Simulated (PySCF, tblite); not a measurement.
**C4H6GeOS: geometry, infrared bands and NMR shifts**

Wanted: the infrared bands and NMR shifts of C4H6GeOS (`Oc1cs[c]([GeH3])c1`), by calculation.

The runs use tblite 0.8.0 and PySCF 2.14.0, with density-fitted response routines of our own; the level of theory stands in each step. All values are computed, except where a source is named. Atoms are numbered from 0 throughout.

### Step 1. The starting structure

13 atoms, charge 0, multiplicity 1; geometry from: force field or distance geometry start.

Bonds of the start (Å): O0–C1 1.40, C1–C2 1.37, C2–S3 1.84, S3–C4 1.84, C4–Ge5 1.93, C4–C6 1.35, C6–C1 1.36, O0–H7 1.03, C2–H8 1.10, Ge5–H9 1.53, Ge5–H10 1.56, Ge5–H11 1.54, C6–H12 1.11.

### Step 2. Optimising the geometry with GFN2-xTB

The job: settings as JSON, then the geometry in Å.

```
{"job": {"kind": "relax", "xc": "GFN2-xTB", "basis": "xTB"}, "charge": 0, "multiplicity": 1}
O     -2.640000     1.052000     0.660700
C     -1.595600     0.205000     0.268500
C     -1.818300    -1.084200    -0.135300
S     -0.246300    -1.937900    -0.579400
C      0.601300    -0.375300    -0.100200
Ge     2.517000    -0.131100    -0.193300
C     -0.284500     0.573400     0.287800
H     -2.670800     1.907500     0.084900
H     -2.815500    -1.548600    -0.210300
H      2.912500     1.188300     0.481300
H      3.145400    -1.381500     0.489100
H      2.859000    -0.048200    -1.690000
H      0.031200     1.581100     0.618500
```

The run is started by

```bash
OMP_NUM_THREADS=1 python probes_run.py task.json out
```

This one command runs all jobs of the session in turn.

The program printed:

```text
step      E/eV     max force
  0    -565.95822    3.716
  1    -566.32701    2.318
  2    -566.45926    1.172
  3    -566.52214    0.622
  4    -566.55333    0.487
  5    -566.58303    0.376
  6    -566.59693    0.371
  7    -566.61425    0.327
  8    -566.62343    0.310
  9    -566.63061    0.254
 10    -566.63738    0.315
 11    -566.64581    0.305
 12    -566.65497    0.345
 13    -566.66459    0.344
 14    -566.67302    0.269
 15    -566.68021    0.196
 16    -566.68727    0.210
 17    -566.69577    0.270
 18    -566.70036    0.612
 19    -566.70647    0.489
 20    -566.71567    0.303
 21    -566.72094    0.172
 22    -566.72522    0.271
 23    -566.72842    0.171
 24    -566.73127    0.181
 25    -566.73292    0.138
 26    -566.73387    0.081
 27    -566.73509    0.071
 28    -566.73603    0.090
 29    -566.73661    0.062
 30    -566.73690    0.041
 31    -566.73711    0.032
 32    -566.73734    0.043
 33    -566.73755    0.047
 34    -566.73771    0.029
 35    -566.73783    0.028
 36    -566.73798    0.035
 37    -566.73818    0.041
 38    -566.73840    0.039
 39    -566.73854    0.026
 40    -566.73861    0.023
 41    -566.73866    0.022
 42    -566.73873    0.022
 43    -566.73882    0.027
 44    -566.73893    0.030
 45    -566.73903    0.028
 46    -566.73914    0.028
 47    -566.73925    0.028
 48    -566.73935    0.023
 49    -566.73942    0.019
 50    -566.73948    0.021
 51    -566.73955    0.029
 52    -566.73963    0.026
 53    -566.73969    0.016
 54    -566.73972    0.009
```

Step by step: (not every step is listed)

```
step  energy from step 0 (eV)  largest force (eV/Å)
   0                   0.0000                3.7157
   1                  -0.3688                2.3183
   2                  -0.5010                1.1724
   3                  -0.5639                0.6220
   4                  -0.5951                0.4866
   5                  -0.6248                0.3764
   6                  -0.6387                0.3711
   7                  -0.6560                0.3269
   8                  -0.6652                0.3095
  12                  -0.6968                0.3447
  16                  -0.7291                0.2105
  20                  -0.7575                0.3029
  24                  -0.7731                0.1807
  28                  -0.7778                0.0902
  32                  -0.7791                0.0433
  36                  -0.7798                0.0354
  40                  -0.7804                0.0232
  44                  -0.7807                0.0302
  48                  -0.7811                0.0235
  49                  -0.7812                0.0190
  50                  -0.7813                0.0212
  51                  -0.7813                0.0288
  52                  -0.7814                0.0262
  53                  -0.7815                0.0157
  54                  -0.7815                0.0094
```

Close pairs (by a distance rule), those that changed most:

```
   bond  before (Å)  after (Å)  change (Å)
  C2–S3       1.843      1.715      -0.128
  S3–C4       1.841      1.728      -0.113
  O0–H7       1.032      0.964      -0.068
Ge5–H10       1.557      1.490      -0.067
  C1–C6       1.362      1.417      +0.055
Ge5–H11       1.538      1.493      -0.045
 Ge5–H9       1.534      1.492      -0.041
  O0–C1       1.401      1.361      -0.040
```

The next job starts from the end point, and lists it.

### Step 3. Vibrational analysis with GFN2-xTB

The job: settings as JSON, then the geometry in Å.

```
{"job": {"kind": "ir", "xc": "GFN2-xTB", "basis": "xTB"}, "charge": 0, "multiplicity": 1}
O     -2.774526     1.002848     0.409054
C     -1.685893     0.226236     0.157836
C     -1.783009    -1.095583    -0.160935
S     -0.239244    -1.797627    -0.418722
C      0.562995    -0.301297    -0.098225
Ge     2.487448    -0.182804    -0.203131
C     -0.342508     0.675892     0.191904
H     -2.485853     1.898355     0.617322
H     -2.672071    -1.684794    -0.250698
H      2.926377     1.078747     0.462704
H      3.115875    -1.353220     0.471221
H      2.942548    -0.154909    -1.624761
H     -0.056526     1.688643     0.428703
```

The program printed:

```text
mode    cm-1     km/mol
  1      37.5      0.09
  2     123.0      0.74
  3     124.9      0.46
  4     259.4      1.38
  5     274.7      8.18
  6     339.4    140.73
  7     381.2     17.89
  8     405.0      0.40
  9     516.0     74.55
 10     538.8     17.55
 11     542.8    109.40
 12     593.1      2.45
 13     686.7     16.25
 14     716.1     25.86
 15     772.2    436.05
 16     797.5      4.17
 17     837.3    108.81
 18     856.2     92.28
 19     873.3     14.80
 20     927.5     13.13
 21     994.9     47.16
 22    1102.5    122.73
 23    1142.0     13.42
 24    1190.5     77.17
 25    1398.4    234.70
 26    1450.7     28.25
 27    1585.1     78.04
 28    2016.4    145.76
 29    2088.5    391.68
 30    2106.7    365.22
 31    3085.7     22.80
 32    3181.6      2.61
 33    3539.6     28.78
```

The strongest bands and the atoms that carry them (share of the mass-weighted mode):

```
cm⁻¹  km/mol                                 atoms
 339   140.7                               H7 93 %
 543   109.4  H11 38 %, H10 24 %, C4 20 %, H9 11 %
 772   436.1           H9 37 %, H10 33 %, H11 27 %
1102   122.7             H8 51 %, H7 17 %, C2 13 %
1398   234.7                      C1 58 %, C6 17 %
2016   145.8           H11 39 %, H9 38 %, H10 23 %
2088   391.7                     H11 59 %, H9 33 %
2107   365.2                     H10 69 %, H9 28 %
```

### Step 4. Shielding tensors: PBE0/pcSseg-1

The job, as its differences from that of step 3:

```diff
@@ -1,2 +1,2 @@
-{"job": {"kind": "ir", "xc": "GFN2-xTB", "basis": "xTB"}, "charge": 0, "multiplicity": 1}
+{"job": {"kind": "nmr", "xc": "PBE0", "basis": "pcSseg-1"}, "charge": 0, "multiplicity": 1}
 O     -2.774526     1.002848     0.409054
```

Method: GIAO PBE0/pcSseg-1 NMR shielding, non-relativistic, gas phase.

The program printed:

```text
coarse grid: 54464 points
cycle   1  E = -2705.3984801715  dE =  6.156e-01  |g| = 1.004e+00  |ddm| = 3.798e+00
cycle   2  E = -2705.3421549732  dE =  5.633e-02  |g| = 1.105e+00  |ddm| = 1.349e+00
cycle   3  E = -2705.4917716078  dE = -1.496e-01  |g| = 1.513e-01  |ddm| = 9.336e-01
cycle   4  E = -2705.4955991269  dE = -3.828e-03  |g| = 6.671e-02  |ddm| = 2.063e-01
cycle   5  E = -2705.4964141622  dE = -8.150e-04  |g| = 1.399e-02  |ddm| = 7.032e-02
cycle   6  E = -2705.4964578973  dE = -4.374e-05  |g| = 5.215e-03  |ddm| = 1.573e-02
cycle   7  E = -2705.4964637761  dE = -5.879e-06  |g| = 1.107e-03  |ddm| = 6.032e-03
final grid: 113056 points
cycle   8  E = -2705.4964633817  dE =  6.717e-07  |g| = 1.933e-03  |ddm| = 3.639e-03
cycle   9  E = -2705.4964606028  dE =  2.779e-06  |g| = 3.704e-03  |ddm| = 6.052e-03
cycle  10  E = -2705.4964643856  dE = -3.783e-06  |g| = 2.673e-04  |ddm| = 3.965e-03
cycle  11  E = -2705.4964644027  dE = -1.707e-08  |g| = 3.862e-05  |ddm| = 2.731e-04
cycle  12  E = -2705.4964644030  dE = -3.233e-10  |g| = 1.037e-05  |ddm| = 3.720e-05
converged SCF energy = -2705.4964644030

GIAO shielding tensors (ppm)
atom      isotropic    diamagn.    paramagn.     s11        s22        s33       span
  0 O      230.164     385.898    -155.734    167.178    258.030    265.284     98.105
  1 C       26.083     255.022    -228.939    -39.054     25.870     91.432    130.486
  2 C       71.512     260.995    -189.483      5.728     63.351    145.456    139.729
  3 S      277.381    1057.463    -780.082     87.901    351.214    393.029    305.128
  4 C       50.568     265.430    -214.862    -28.436     22.793    157.347    185.782
  5 Ge    1572.007    2753.245   -1181.238   1505.151   1533.173   1677.696    172.544
  6 C       56.237     255.358    -199.121    -20.688     59.070    130.329    151.017
  7 H       27.492      32.089      -4.597     18.701     26.612     37.162     18.461
  8 H       25.113      30.756      -5.643     21.654     25.554     28.132      6.478
  9 H       27.615      28.391      -0.777     20.330     23.297     39.216     18.886
 10 H       27.582      27.987      -0.405     20.195     23.326     39.226     19.030
 11 H       27.484      27.960      -0.477     20.645     22.469     39.337     18.692
 12 H       25.017      33.739      -8.722     21.131     24.587     29.332      8.201
```

Run time: 45 s. Hardware: 1 thread of Arm Neoverse N1, shared host; peak memory 0.77 GiB.

Shifts follow as δ = σ(reference) − σ, with reference shieldings (ppm) from runs at the same level and on the same kind of geometry: 1H TMS 31.72, 13C TMS 186.9, 17O H2O 336.1, 33S CS2 504, 73Ge GeMe4 1331. The references are single molecules in the gas phase, so shifts against H2O, NH3, PH3, H3PO4 or CFCl3 are not on the usual liquid scales and can be off by tens of ppm. Atoms listed in one row are averaged.

```
       atoms                                          environment  σ (ppm)  δ (ppm)
          C1                       aromatic carbon bearing oxygen     26.1    160.8
          C4  substituted aromatic carbon next to the ring sulfur     50.6    136.4
          C6                                          aromatic CH     56.2    130.7
          C2                  aromatic CH next to the ring sulfur     71.5    115.4
         H12                           hydrogen on an aromatic CH    25.02     6.70
          H8   hydrogen on an aromatic CH next to the ring sulfur    25.11     6.60
          H7                     hydrogen on a phenol-type oxygen    27.49     4.23
H9, H10, H11                  hydrogen on a germanium bonded to C    27.56     4.16
          O0                                   phenol-type oxygen    230.2    105.9
          S3                                 aromatic ring sulfur      277      226
         Ge5                           germanium bonded to C, 3 H     1572     -241
```

The run also stored atomic charges by several schemes (e):

```
atoms  Mulliken    IAO  Hirshfeld  ESP fit
   O0     -0.38  -0.48      -0.19    -0.55
   C1      0.20   0.18       0.05     0.32
   C2     -0.29  -0.38      -0.11    -0.39
   S3      0.30   0.35       0.10     0.06
   C4     -0.64  -0.40      -0.12    -0.16
  Ge5      0.44   0.51       0.30     0.29
   C6     -0.04  -0.22      -0.10    -0.28
```

Mayer bond orders: O0–C1 1.06, C1–C2 1.56, C2–S3 1.15, S3–C4 1.17, C4–Ge5 0.79, C4–C6 1.55, C6–C1 1.24.

Ring of atoms C1, C2, S3, C4, C6: NICS(0) -12.9, NICS(1) -10.8, NICS(1)zz -24.3 ppm (means of both faces).

### Step 5. Outcome

| quantity | value |
| --- | --- |
| strongest single infrared mode (GFN2-xTB) | 772 cm⁻¹, 436 km/mol |
| zero-point energy (GFN2-xTB) | 50.7 kcal/mol |
| 13C shifts against TMS (PBE0/pcSseg-1) | 160.8, 136.4, 130.7, 115.4 ppm |
| 1H shifts against TMS (PBE0/pcSseg-1, means over atoms taken as alike) | 6.70, 6.60, 4.23, 4.16 ppm |
| 17O shifts against H2O (PBE0/pcSseg-1) | 105.9 ppm |
| 33S shifts against CS2 (PBE0/pcSseg-1) | 226 ppm |
| 73Ge shifts against GeMe4 (PBE0/pcSseg-1) | -241 ppm |

The optimisation took 54 steps and gained 0.782 eV; among the close pairs (by a distance rule), C2–S3 changed most, from 1.843 to 1.715 Å. All 33 modes are real, so the xTB geometry is a minimum. The strongest single mode, at 772 cm⁻¹, is spread over several atoms, H9, H10, H11 among them. Unscaled tight-binding wavenumbers are off by several per cent, some by more. Its intensities can rank the bands wrongly. At PBE0/pcSseg-1: The widest tensor belongs to S3: span 305 ppm, with a paramagnetic part of -780 ppm. NICS(1)zz of -24 ppm above the planar ring from C1 marks a diatropic (aromatic) ring current. Spin-orbit coupling is left out, which matters for shieldings and couplings at and beside the heavy atoms.
